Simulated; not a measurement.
# Zr2Si: a trial structure relaxed

The task: take a trial cell of Zr2Si to zero force and stress.

Program: an electronic-structure code. Level of theory: DFT PBE, scalar-relativistic, plane waves, PAW. These are calculated values, not measurements.

## (1) The system as given

It takes space group P4/mmm (No. 123, tetragonal). Conventional cell: a = 2.529 Å, b = 2.529 Å, c = 5.050 Å, α = 90.00°, β = 90.00°, γ = 90.00°. Around Zr (site symmetry 4/mmm) lie 4 Si at 1.79 Å. Zr (site symmetry 4/mmm) has 2 Si at 2.53 Å and 4 Zr at 2.53 Å as nearest neighbours. Around Si (site symmetry 4/mmm) lie 6 Zr at 1.79 to 2.53 Å.

Coordinates:

```
Zr Si
1.0
     2.52863    0.00000    0.00000
     0.00000    2.52863    0.00000
     0.00000    0.00000    5.05022
Zr Si
2 1
Cartesian
  0.0000 0.0000 0.0000
  1.2643 1.2643 2.5251
  1.2643 1.2643 0.0000
```

Recipe of the guess: random cell by space group and Wyckoff sites (P4/mmm, No. 123). Its size is a rough estimate.

## (2) The guess as it stands, on a coarse mesh

input.yaml

```yaml
crystal:
  lattice:
    - [2.52862838, 0.0, 0.0]
    - [0.0, 2.52862838, 0.0]
    - [0.0, 0.0, 5.05022008]
  atoms:
    - { symbol: Zr, position: [0.0, 0.0, 0.0] }
    - { symbol: Zr, position: [0.5, 0.5, 0.5] }
    - { symbol: Si, position: [0.5, 0.5, 0.0] }
basis:
  ecutwfc: 420
kpoints:
  mp_grid: { grid: [6, 6, 4] }
hamiltonian:
  xc: pbe
scf:
  occupations: { method: gaussian, width: 0.1 }
  lower_state_search: "off"
output:
  forces: true
  stress: true
  eigenvalues: true
```

Launch:

```sh
$ dft run input.yaml --threads 1 --pin off --max-ram 2560MiB --backend cpu --events-out ev --progress --plain --runs-dir out
```

The log of the run, shortened:

```text
[...]
SCF converged after 9 iterations
Free energy (F): -8976.568150 eV
[...]
E sigma→0 (E₀):  -8976.561501 eV
Entropy (-TS):   -0.013298 eV (-4.433 meV/atom)
Fermi energy:    25.048165 eV
[...]
--- Forces (eV/Å), atoms counted from 1 ---
  atom   1  Zr     0.00000000     0.00000000     0.00000000
  atom   2  Zr     0.00000000     0.00000000     0.00000000
  atom   3  Si     0.00000000    -0.00000000     0.00000000
[...]
--- Stress (GPa, compression-positive) ---
      452.064819       0.000000       0.000000
        0.000000     452.064819       0.000000
        0.000000       0.000000      76.583458
  P = ⅓ Tr σ = 326.9044 GPa (3269.044 kbar)
--- Band table (eV; the first three rows and the last of 30) ---
  k-point 0: bands = ["-24.0532", "-23.0606", "-2.4495", "-1.2611", "-1.2611", "-0.2213", "0.6833", "0.6833", "15.9202", "16.5261", "20.2112", "22.8379", "23.6135", "23.9977", "26.2819", "26.8072", "26.8072", "32.5230"]
[...]
```

Wall time 1.3 s (1 thread of Intel Xeon Platinum 8488C (Sapphire Rapids), shared host); peak memory 0.43 GiB.

Read-out: pressure 326.9 GPa, largest force 0.00 eV/Å, gap on this mesh none (metal). A guess like this is first relaxed loosely on the coarse mesh.

## (3) Rough relaxation on the coarse mesh

input.yaml, as its differences from that of step 2:

```diff
@@ -22 +22,6 @@
   eigenvalues: true
+relax:
+  adjacent_minimum: "off"
+  f_tol: 0.04
+  max_steps: 70
+  cell: { stress_tol: 0.4 }
```

Launch:

```sh
$ dft run input.yaml --threads 1 --pin off --max-ram 2560MiB --backend cpu --events-out ev --progress --plain --runs-dir out
```

The log of the run:

```text
Warning: RAYON_NUM_THREADS=1 ignored (pool sized by the plan → 1); use --threads N
Engine: dft, x86_64-unknown-linux-gnu
Pseudopotentials: kind: paw
Pseudopotential: Zr, paw, valence charge 12, recommended cutoff 420 eV (normal), Zr.paw
Pseudopotential: Si, paw, valence charge 4, recommended cutoff 420 eV (normal), Si.paw
Functional definition: PBE
  parameter kappa = 0.804
  parameter beta = 0.06672455060314922
  exchange = pbe_x(kappa = kappa, mu = beta*pi^2/3)
  correlation = pbe_c(beta = beta)
Crystal: 3 atoms, lattice volume = 32.291 Å³
Basis set: ecut = 420 eV, 625 PW (Γ), exchange–correlation on 36×36×72 points (8 copies of the dense FFT grid, shifted against one another)
Bands: 18, of which v1, the nominal top of the filled ones, is band 14 counted from 1 (13 counted from 0)
Symmetry: 16 space group operations
Space group: P4/mmm (ITA 123), of the structure as read, at distance tolerance 3.2e-5 Å
k-points: 30 of 144
Non-local potential: Zr, projectors of the file, l = 0: 3, l = 1: 2, l = 2: 2, l = 3: 2
Non-local potential: Si, projectors of the file, l = 0: 2, l = 1: 2, l = 2: 2
PAW form: soft (Blöchl's): semilocal exchange-correlation on the pseudo side does not see the compensation charge
PAW one-centre angular grid: Zr, 590 points (default); XC on 64 Gauss nodes
PAW one-centre angular grid: Si, 110 points (default); XC on 64 Gauss nodes
Initial density: superposition of atomic densities (neutral atoms: chi_scale 0, normalization atom), corrected by the library's trained network
Initial wavefunctions: pseudopotential atomic-orbital guess
Functional: x = pbe(κ = 0.804, μ = 0.2195149727645171), c = pbe(β = 0.06672455060314922)
SCF iter   1: F=—  HF=-8977.655641 eV  |F-HF|=—  |Δ(HF+E_count)|=         —  Δρ=7.79e-2  dr2=8.30e0  ethr=1.77e-3  ⟨swp⟩=5.5  Hψ=2934  notcnv=0
preconditioner: auto → none  [metal: Δε(μ)=0.031 eV  Ē_g=18.163 eV  σ=0.100 eV  W_gap=0.17  n_scr=8 (ndim 8)  ℏωp=32.0 eV  f_vac=0.000  D(μ)=2.06/eV (n_scr^D=16)  sad-step TF]
SCF iter   2: F=—  HF=-8977.381841 eV  |F-HF|=—  |Δ(HF+E_count)|=   2.74e-1  Δρ=6.32e-2  dr2=6.39e0  ethr=1.77e-3  ⟨swp⟩=2.0  Hψ=878  notcnv=0  defer=4
SCF iter   3: F=—  HF=-8976.624117 eV  |F-HF|=—  |Δ(HF+E_count)|=   7.58e-1  Δρ=2.58e-2  dr2=4.09e-1  ethr=1.77e-3  ⟨swp⟩=3.6  Hψ=1137  notcnv=0  defer=4
SCF iter   4: F=—  HF=-8976.569439 eV  |F-HF|=—  |Δ(HF+E_count)|=   5.47e-2  Δρ=7.38e-3  dr2=1.81e-2  ethr=1.46e-3  ⟨swp⟩=2.0  Hψ=890  notcnv=0  defer=7
SCF iter   5: F=—  HF=-8976.568582 eV  |F-HF|=—  |Δ(HF+E_count)|=   8.57e-4  Δρ=2.40e-3  dr2=4.61e-3  ethr=6.47e-5  ⟨swp⟩=2.1  Hψ=669  notcnv=0  defer=7
SCF iter   6: F=—  HF=-8976.568124 eV  |F-HF|=—  |Δ(HF+E_count)|=   4.58e-4  Δρ=6.95e-4  dr2=2.15e-4  ethr=1.65e-5  ⟨swp⟩=1.0  Hψ=533  notcnv=0  defer=7
SCF iter   7: F=—  HF=-8976.568112 eV  |F-HF|=—  |Δ(HF+E_count)|=   1.18e-5  Δρ=2.43e-4  dr2=3.28e-5  ethr=7.69e-7  ⟨swp⟩=1.1  Hψ=537  notcnv=0  defer=7
SCF iter   8: F=—  HF=-8976.568150 eV  |F-HF|=—  |Δ(HF+E_count)|=   3.76e-5  Δρ=3.57e-5  dr2=2.42e-7  ethr=1.17e-7  ⟨swp⟩=1.6  Hψ=632  notcnv=0  defer=7
SCF iter   9: F=-8976.568150 eV  HF=-8976.568150 eV  |F-HF|=3.23e-8  |Δ(HF+E_count)|=   3.90e-8  Δρ=7.16e-6  dr2=4.07e-8  ethr=3.57e-10  ⟨swp⟩=6.2  Hψ=2392  notcnv=0
the search or the solves at the SCF's close seem to have found levels that the self-consistency loop had missed (the run counts 2). By its estimate they hold under 1e-12 electrons; where the run keeps them, the occupations were computed again with them
SCF 1 converged in 9 iterations: F = -8976.568150 eV  dr2 = 4.07e-8
relax step   1: F+E_penalty+E_count = -8976.56814956 eV  Δ(F+E_penalty+E_count) = +0.000e0 eV  max|allowed force component| = 6.889e-29 eV/Å  Δτ_max = 0.0000 Å  P = +326.904 GPa  Ω = 32.291 Å³  (9 SCF iters, dr2 threshold 1.00e-7 eV, accepted)
Crystal: 3 atoms, lattice volume = 35.862 Å³
Basis set: ecut = 420 eV, 701 PW (Γ), exchange–correlation on 36×36×72 points (8 copies of the dense FFT grid, shifted against one another)
Initial density: handed on by an earlier stage of this run
Initial wavefunctions: those handed on with the density
SCF iter   1: F=—  HF=-8984.583221 eV  |F-HF|=—  |Δ(HF+E_count)|=         —  Δρ=3.57e-2  dr2=1.52e0  ethr=3.10e-3  ⟨swp⟩=6.1  Hψ=2569  notcnv=0
preconditioner: auto → none  [metal: Δε(μ)=0.051 eV  Ē_g=17.631 eV  σ=0.100 eV  W_gap=0.27  n_scr=8 (ndim 8)  ℏωp=30.4 eV  f_vac=0.000  D(μ)=1.53/eV (n_scr^D=16)]
SCF iter   2: F=—  HF=-8984.442169 eV  |F-HF|=—  |Δ(HF+E_count)|=   1.41e-1  Δρ=9.81e-3  dr2=4.95e-2  ethr=3.10e-3  ⟨swp⟩=1.9  Hψ=829  notcnv=0  defer=1
SCF iter   3: F=—  HF=-8984.434405 eV  |F-HF|=—  |Δ(HF+E_count)|=   7.76e-3  Δρ=4.15e-3  dr2=1.31e-2  ethr=1.77e-4  ⟨swp⟩=2.1  Hψ=731  notcnv=0  defer=7
SCF iter   4: F=—  HF=-8984.433185 eV  |F-HF|=—  |Δ(HF+E_count)|=   1.22e-3  Δρ=9.69e-4  dr2=5.03e-4  ethr=4.68e-5  ⟨swp⟩=1.2  Hψ=539  notcnv=0  defer=7
SCF iter   5: F=—  HF=-8984.433153 eV  |F-HF|=—  |Δ(HF+E_count)|=   3.22e-5  Δρ=2.82e-4  dr2=3.37e-5  ethr=1.80e-6  ⟨swp⟩=2.0  Hψ=586  notcnv=0  defer=7
SCF iter   6: F=—  HF=-8984.433266 eV  |F-HF|=—  |Δ(HF+E_count)|=   1.13e-4  Δρ=3.47e-5  dr2=2.28e-7  ethr=1.07e-9  ⟨swp⟩=5.6  Hψ=2744  notcnv=0
SCF iter   7: F=-8984.433266 eV  HF=-8984.433266 eV  |F-HF|=4.16e-9  |Δ(HF+E_count)|=   3.00e-8  Δρ=5.97e-6  dr2=1.09e-8  ethr=8.14e-10  ⟨swp⟩=2.2  Hψ=2004  notcnv=0
SCF 2 converged in 7 iterations: F = -8984.433266 eV  dr2 = 1.09e-8
relax step   2: F+E_penalty+E_count = -8984.43326569 eV  Δ(F+E_penalty+E_count) = -7.865e0 eV  max|allowed force component| = 6.705e-30 eV/Å  Δτ_max = 0.0000 Å  P = +232.140 GPa  Ω = 35.862 Å³  energy of the carried Pulay correction = -3.314e-3 eV  (7 SCF iters, dr2 threshold 3.00e-7 eV, accepted)
Crystal: 3 atoms, lattice volume = 39.629 Å³
Basis set: ecut = 420 eV, 789 PW (Γ), exchange–correlation on 36×36×72 points (8 copies of the dense FFT grid, shifted against one another)
SCF iter   1: F=—  HF=-8990.456081 eV  |F-HF|=—  |Δ(HF+E_count)|=         —  Δρ=2.96e-2  dr2=1.14e0  ethr=3.10e-3  ⟨swp⟩=5.4  Hψ=2507  notcnv=0
preconditioner: auto → none  [insulator: Δε(μ)=0.125 eV  Ē_g=17.249 eV  σ=0.100 eV  W_gap=0.55  n_scr=16 (ndim 8)  ℏωp=28.9 eV  f_vac=0.000  D(μ)=1.08/eV (n_scr^D=2)  ε∞_Penn≈3.8]
SCF iter   2: F=—  HF=-8990.337139 eV  |F-HF|=—  |Δ(HF+E_count)|=   1.19e-1  Δρ=7.87e-3  dr2=2.13e-2  ethr=3.10e-3  ⟨swp⟩=1.5  Hψ=808  notcnv=0  defer=1
SCF iter   3: F=—  HF=-8990.331174 eV  |F-HF|=—  |Δ(HF+E_count)|=   5.97e-3  Δρ=3.58e-3  dr2=6.01e-3  ethr=7.61e-5  ⟨swp⟩=2.3  Hψ=773  notcnv=0  defer=5
SCF iter   4: F=—  HF=-8990.330836 eV  |F-HF|=—  |Δ(HF+E_count)|=   3.37e-4  Δρ=1.36e-3  dr2=1.12e-3  ethr=2.15e-5  ⟨swp⟩=1.1  Hψ=536  notcnv=0  defer=5
SCF iter   5: F=—  HF=-8990.330757 eV  |F-HF|=—  |Δ(HF+E_count)|=   7.94e-5  Δρ=2.62e-4  dr2=4.34e-5  ethr=4.01e-6  ⟨swp⟩=1.5  Hψ=552  notcnv=0  defer=5
SCF iter   6: F=—  HF=-8990.330858 eV  |F-HF|=—  |Δ(HF+E_count)|=   1.01e-4  Δρ=3.00e-5  dr2=4.77e-7  ethr=1.55e-7  ⟨swp⟩=1.8  Hψ=609  notcnv=0  defer=5
SCF iter   7: F=-8990.330858 eV  HF=-8990.330858 eV  |F-HF|=3.92e-9  |Δ(HF+E_count)|=   1.92e-8  Δρ=5.07e-6  dr2=7.02e-9  ethr=1.07e-9  ⟨swp⟩=5.8  Hψ=2489  notcnv=0
SCF 3 converged in 7 iterations: F = -8990.330858 eV  dr2 = 7.02e-9
relax step   3: F+E_penalty+E_count = -8990.33085828 eV  Δ(F+E_penalty+E_count) = -5.898e0 eV  max|allowed force component| = 1.157e-29 eV/Å  Δτ_max = 0.0000 Å  P = +165.291 GPa  Ω = 39.629 Å³  energy of the carried Pulay correction = -6.477e-3 eV  (7 SCF iters, dr2 threshold 3.00e-7 eV, accepted)
[... from here on, the SCF cycles and remarks between the steps are left out ...]
relax step   4: F+E_penalty+E_count = -8994.78243991 eV  Δ(F+E_penalty+E_count) = -4.452e0 eV  max|allowed force component| = 2.038e-30 eV/Å  Δτ_max = 0.0000 Å  P = +116.892 GPa  Ω = 43.604 Å³  energy of the carried Pulay correction = -9.500e-3 eV  (6 SCF iters, dr2 threshold 3.00e-7 eV, accepted)
relax step   5: F+E_penalty+E_count = -8998.06045805 eV  Δ(F+E_penalty+E_count) = -3.278e0 eV  max|allowed force component| = 2.735e-29 eV/Å  Δτ_max = 0.0000 Å  P = +79.703 GPa  Ω = 47.705 Å³  energy of the carried Pulay correction = -1.235e-2 eV  (6 SCF iters, dr2 threshold 3.00e-7 eV, accepted)
relax step   6: F+E_penalty+E_count = -9000.37038248 eV  Δ(F+E_penalty+E_count) = -2.310e0 eV  max|allowed force component| = 2.116e-28 eV/Å  Δτ_max = 0.0000 Å  P = +51.881 GPa  Ω = 51.981 Å³  energy of the carried Pulay correction = -1.505e-2 eV  (6 SCF iters, dr2 threshold 3.00e-7 eV, accepted)
relax step   7: F+E_penalty+E_count = -9001.89987752 eV  Δ(F+E_penalty+E_count) = -1.529e0 eV  max|allowed force component| = 1.643e-31 eV/Å  Δτ_max = 0.0000 Å  P = +33.427 GPa  Ω = 55.240 Å³  energy of the carried Pulay correction = -1.714e-2 eV  (6 SCF iters, dr2 threshold 3.00e-7 eV, accepted)
relax step   8: F+E_penalty+E_count = -9002.81122893 eV  Δ(F+E_penalty+E_count) = -9.114e-1 eV  max|allowed force component| = 1.698e-29 eV/Å  Δτ_max = 0.0000 Å  P = +14.483 GPa  Ω = 59.893 Å³  energy of the carried Pulay correction = -1.967e-2 eV  (6 SCF iters, dr2 threshold 3.00e-7 eV, accepted)
relax step   9: F+E_penalty+E_count = -9003.11128747 eV  Δ(F+E_penalty+E_count) = -3.001e-1 eV  max|allowed force component| = 8.513e-30 eV/Å  Δτ_max = 0.0000 Å  P = +1.493 GPa  Ω = 63.752 Å³  energy of the carried Pulay correction = -2.169e-2 eV  (6 SCF iters, dr2 threshold 3.00e-7 eV, accepted)
relax step  10: F+E_penalty+E_count = -9003.11728447 eV  Δ(F+E_penalty+E_count) = -5.997e-3 eV  max|allowed force component| = 1.068e-29 eV/Å  Δτ_max = 0.0000 Å  P = -0.114 GPa  Ω = 64.200 Å³  energy of the carried Pulay correction = -2.195e-2 eV  (5 SCF iters, dr2 threshold 3.00e-7 eV, accepted)
relax step  11: F+E_penalty+E_count = -9003.77857874 eV  Δ(F+E_penalty+E_count) = -6.613e-1 eV  max|allowed force component| = 1.052e-29 eV/Å  Δτ_max = 0.0000 Å  P = +8.794 GPa  Ω = 64.200 Å³  stress off target by 1.22e1 GPa  SCF on the basis re-selected at this cell (its energy is not comparable with the rows above)  (7 SCF iters)
relax step  12: F+E_penalty+E_count = -9003.92375099 eV  Δ(F+E_penalty+E_count) = -1.452e-1 eV  max|allowed force component| = 1.466e-29 eV/Å  Δτ_max = 0.0000 Å  P = +3.760 GPa  Ω = 66.827 Å³  energy of the carried Pulay correction = -4.278e-4 eV  (6 SCF iters, dr2 threshold 3.00e-7 eV, accepted)
relax step  13: F+E_penalty+E_count = -9003.95497814 eV  Δ(F+E_penalty+E_count) = -3.123e-2 eV  max|allowed force component| = 1.315e-31 eV/Å  Δτ_max = 0.0000 Å  P = -0.181 GPa  Ω = 69.377 Å³  energy of the carried Pulay correction = -9.887e-4 eV  (6 SCF iters, dr2 threshold 3.00e-7 eV, accepted)
Basis set: ecut = 420 eV, 1353 PW (Γ), exchange–correlation on 50×50×72 points (8 copies of the dense FFT grid, shifted against one another)
iter 1 solved again at ethr=7.56e-8 eV; its pass at ethr=3.10e-3 eV (dr2=2.12e-5 eV) is discarded
SCF iter   1: F=—  HF=-9003.955893 eV  |F-HF|=—  |Δ(HF+E_count)|=         —  Δρ=9.93e-5  dr2=8.94e-7  ethr=7.56e-8  ⟨swp⟩=3.1  Hψ=4274  notcnv=0
preconditioner: auto → Kerker (q_TF=auto, 2.345 Å⁻¹)  [metal: Δε(μ)=0.073 eV  Ē_g=4.314 eV  σ=0.100 eV  W_gap=0.39  n_scr=14 (ndim 8)  ℏωp=15.4 eV  f_vac=0.000  D(μ)=2.20/eV (n_scr^D=14)]
SCF iter   2: F=—  HF=-9003.955877 eV  |F-HF|=—  |Δ(HF+E_count)|=   1.60e-5  Δρ=5.22e-5  dr2=2.37e-7  ethr=3.19e-9  ⟨swp⟩=2.9  Hψ=834  notcnv=0
SCF iter   3: F=—  HF=-9003.955879 eV  |F-HF|=—  |Δ(HF+E_count)|=   1.48e-6  Δρ=3.27e-6  dr2=8.38e-9  ethr=8.46e-10  ⟨swp⟩=2.9  Hψ=1113  notcnv=0
SCF iter   4: F=-9003.955879 eV  HF=-9003.955879 eV  |F-HF|=3.67e-10  |Δ(HF+E_count)|=  6.17e-10  Δρ=1.15e-6  dr2=1.40e-9  ethr=6.86e-12  ⟨swp⟩=4.4  Hψ=1814  notcnv=0
SCF 14 converged in 4 iterations: F = -9003.955879 eV  dr2 = 1.40e-9
relax step  14: F+E_penalty+E_count = -9003.95587893 eV  Δ(F+E_penalty+E_count) = -9.008e-4 eV  max|allowed force component| = 2.202e-30 eV/Å  Δτ_max = 0.0000 Å  P = -0.190 GPa  Ω = 69.377 Å³  stress off target by 3.10e-1 GPa  SCF on the basis re-selected at this cell (its energy is not comparable with the rows above)  (4 SCF iters)
basis re-selected at this cell: Δ(F+E_penalty+E_count) = -9.008e-4 eV, ΔP = -0.009 GPa vs the last step (what re-selecting the basis moved, of the pressure what is left beyond the Pulay correction that the steps carried, after the strain that the cell walked since its last selection, with what the two solves' SCF thresholds leave and, on support functions, any second-order correction that the steps lacked; it is no measure of the basis error at this ecutwfc). The dense FFT grid was sized anew with the basis: this SCF ran on 25×25×36 points, the steps before it on 24×24×36, so part of this shift can come from that change (see relax.cell in the input reference). This SCF's stress stands 3.10e-1 GPa from its target on what of the cell is left free (relax.cell.stress_tol is 4.00e-1 GPa) and its largest allowed force component is 2.20e-30 eV/Å (relax.f_tol is 4.00e-2 eV/Å): within both
SCF converged after 4 iterations
Free energy (F): -9003.955879 eV
Harris-Foulkes:  -9003.955879 eV  (|F-HF|=3.67e-10)
Internal energy: -9003.944866 eV  (E = F + TS)
E sigma→0 (E₀):  -9003.950372 eV
Entropy (-TS):   -0.011013 eV (-3.671 meV/atom)
Fermi energy:    10.748028 eV
--- Per-component energies (eV) ---
  E_band       = -250.109831
  E_kinetic    = 704.096061
  E_local      = -1525.556900  (includes V_loc(G=0)·N_el)
  E_nonlocal   = 186.600338
  E_hartree    = 487.777921
  E_xc         = -378.113311
  E_vxc        = -427.952661  (∫ρ·V_xc dr)
  E_paw        = -6420.629443  (= ΣΔE_a)
  E_vpaw       = -162.852711  (= ΣTr[D̂ρ^β])
  E_aug_tail   = 0.000056  (compensation charges beyond the density's cutoff)
  E_ewald      = -2058.119589
  E_smearing   = -0.011013  (= −TS)
  E_closure    = 0.000000  (closes the sum)
  Σ components = -9003.955879   (vs F -9003.955879, Δ=0.00e0)
--- Forces (eV/Å), atoms counted from 1 ---
  atom   1  Zr     0.00000000     0.00000000     0.00000000
  atom   2  Zr     0.00000000    -0.00000000     0.00000000
  atom   3  Si    -0.00000000     0.00000000     0.00000000
  max |Σ_I F_I| component: 3.16e-30 eV/Å
--- Stress (GPa, compression-positive) ---
       -0.130051       0.000000       0.000000
        0.000000      -0.130051       0.000000
        0.000000       0.000000      -0.309871
  P = ⅓ Tr σ = -0.1900 GPa (-1.900 kbar)
--- Band table (eV; the first three rows and the last of 30) ---
  k-point 0: bands = ["-38.3136", "-37.9151", "-16.3786", "-16.2602", "-16.2602", "-15.9321", "-15.9132", "-15.9132", "1.6462", "8.0790", "8.9969", "9.4959", "11.1957", "11.1957", "11.4842", "11.8481", "12.0301", "12.2827"]
  k-point 1: bands = ["-38.3131", "-37.9155", "-16.3633", "-16.2560", "-16.2560", "-15.9555", "-15.9177", "-15.9177", "1.9408", "7.5162", "9.1537", "9.1786", "10.9780", "10.9780", "11.1132", "11.9162", "12.2047", "12.3727"]
  k-point 2: bands = ["-38.3125", "-37.9159", "-16.3461", "-16.2517", "-16.2517", "-15.9807", "-15.9222", "-15.9222", "2.3055", "6.6869", "9.4288", "9.4426", "10.6774", "10.8134", "10.8134", "11.7959", "11.9927", "12.3993"]
  k-point 29: bands = ["-38.2974", "-37.8968", "-16.3632", "-16.3632", "-16.3193", "-16.0699", "-16.0699", "-15.9499", "3.5868", "8.3973", "8.3973", "8.4070", "10.0986", "10.1240", "10.1240", "12.8261", "13.9328", "13.9328"]
--- Relaxed structure (12 steps of the walk, 12 accepted, 2 SCFs on fresh bases) ---
  F+E_penalty+E_count = -9003.95587893 eV   max|allowed force component| = 2.202e-30 eV/Å   (the final SCF, on the basis selected at the relaxed cell)
  cell:  # Å, volume = 69.3770 Å³
    - [3.672323189027303, 1.0705248677151586e-33, 0.0]
    - [1.0705248677151586e-33, 3.672323189027303, 0.0]
    - [0.0, 0.0, 5.1443918071938946]
  atoms:
    - { symbol: Zr, position: [-5.514276976071061e-34, 7.779516470332705e-35, 0.0] }
    - { symbol: Zr, position: [0.5, 0.5, 0.49999999999999994] }
    - { symbol: Si, position: [0.5, 0.5, 0.0] }
```

It took 17 s on 1 thread of Intel Xeon Platinum 8488C (Sapphire Rapids), shared host; peak memory 0.48 GiB.

Step by step:

```csv
step,energy from step 1 (eV/cell),largest force component (eV/Å),pressure (GPa),volume (Å³)
1,0.0000,0.0000,326.90,32.29
2,-7.8651,0.0000,232.14,35.86
3,-13.7627,0.0000,165.29,39.63
4,-18.2143,0.0000,116.89,43.60
5,-21.4923,0.0000,79.70,47.70
6,-23.8022,0.0000,51.88,51.98
7,-25.3317,0.0000,33.43,55.24
8,-26.2431,0.0000,14.48,59.89
9,-26.5431,0.0000,1.49,63.75
10,-26.5491,0.0000,-0.11,64.20
11,-27.2104,0.0000,8.79,64.20
12,-27.3556,0.0000,3.76,66.83
13,-27.3868,0.0000,-0.18,69.38
14,-27.3877,0.0000,-0.19,69.38
```

Step 1 is the start. Steps 11, 14 each repeat the geometry before them on a plane-wave basis chosen anew, so the energy can jump there without any move.

|  | before | after | change |
| --- | --- | --- | --- |
| a (Å) | 2.529 | 3.672 | +45.2 % |
| b (Å) | 2.529 | 3.672 | +45.2 % |
| c (Å) | 5.050 | 5.144 | +1.9 % |
| volume (Å³/atom) | 10.76 | 23.13 | +114.9 % |
| shortest distance (Å) | 1.788 | 2.572 | +43.9 % |
| space group (0.01 Å) | P4/mmm | P4/mmm | same |

Forces and stress were held to the start's 16 operations: a distortion of lower symmetry was not tested.

## (4) Spin check on a coarse mesh

input.yaml

```yaml
crystal:
  lattice:
    - [3.672323189, 0.0, 0.0]
    - [0.0, 3.672323189, 0.0]
    - [0.0, 0.0, 5.1443918072]
  atoms:
    - { symbol: Zr, position: [0.0, 0.0, 0.0], spin: 1.0 }
    - { symbol: Zr, position: [0.5, 0.5, 0.5], spin: 1.0 }
    - { symbol: Si, position: [0.5, 0.5, 0.0] }
basis:
  ecutwfc: 420
kpoints:
  mp_grid: { grid: [6, 6, 4] }
hamiltonian:
  xc: pbe
scf:
  occupations: { method: gaussian, width: 0.1 }
  lower_state_search: "off"
output:
  forces: true
  stress: true
  eigenvalues: true
  populations: true
magnetization:
  spin_polarized: true
```

Launch:

```sh
$ dft run input.yaml --threads 1 --pin off --max-ram 2560MiB --backend cpu --events-out ev --progress --plain --runs-dir out
```

The log of the run, shortened:

```text
[...]
SCF converged after 16 iterations
Magnetization: 0.0000 μB (14.0000 up, 14.0000 down)
Absolute magnetization: 0.0000 μB (∫|ρ↑−ρ↓|, with the PAW one-centre terms)
Spin contamination: 0.0000 ħ² per cell (⟨S²⟩ above its minimum at these occupations)
Per-site moments (μB) at R_I (Å): [(8.43534568424218e-8, 1.0711489097308344), (4.044258067149514e-6, 1.0610308102350001), (-3.462717460406508e-7, 1.0610308102350001)]
Free energy (F): -9003.955879 eV
[...]
E sigma→0 (E₀):  -9003.950372 eV
Entropy (-TS):   -0.011013 eV (-3.671 meV/atom)
Fermi energy:    10.748029 eV
[...]
--- Forces (eV/Å), atoms counted from 1 ---
  atom   1  Zr    -0.00000000     0.00000000     0.00000000
  atom   2  Zr     0.00000000     0.00000000     0.00000000
  atom   3  Si     0.00000000     0.00000000     0.00000000
[...]
--- Stress (GPa, compression-positive) ---
       -0.130090       0.000000       0.000000
        0.000000      -0.130090       0.000000
        0.000000       0.000000      -0.309862
  P = ⅓ Tr σ = -0.1900 GPa (-1.900 kbar)
--- Band table (eV; the first three rows and the last of 60) ---
  k-point 0 ↑: bands = ["-38.3136", "-37.9151", "-16.3786", "-16.2602", "-16.2602", "-15.9322", "-15.9133", "-15.9133", "1.6462", "8.0790", "8.9969", "9.4959", "11.1957", "11.1957", "11.4842", "11.8481", "12.0301", "12.2827", "12.2827"]
[...]
--- Löwdin populations: 3 sites ---
  site symbol       q [e]    m [muB]
     0     Zr     11.7391     0.0000
     1     Zr     11.6591     0.0000
     2     Si      4.3287    -0.0000
  spilling = 0.009752 (of n_electrons = 28.000000)
```

It took 5.7 s on 1 thread of Intel Xeon Platinum 8488C (Sapphire Rapids), shared host; peak memory 0.49 GiB.

Per atom:

```csv
atom,Löwdin electrons
Zr1,11.74
Zr2,11.66
Si3,4.33
```

The Löwdin counts miss 0.27 of the 28 electrons, which the atomic orbitals do not span, so they are no charges.

The same cell is solved with trial moments on Zr. The largest site moment that stays is 0.00 μB and the cell's total 0.00 μB. The workflow keeps spin only above 0.25 μB on a site, so the next run goes without spin.

(Part 1 of 2 ends here.)
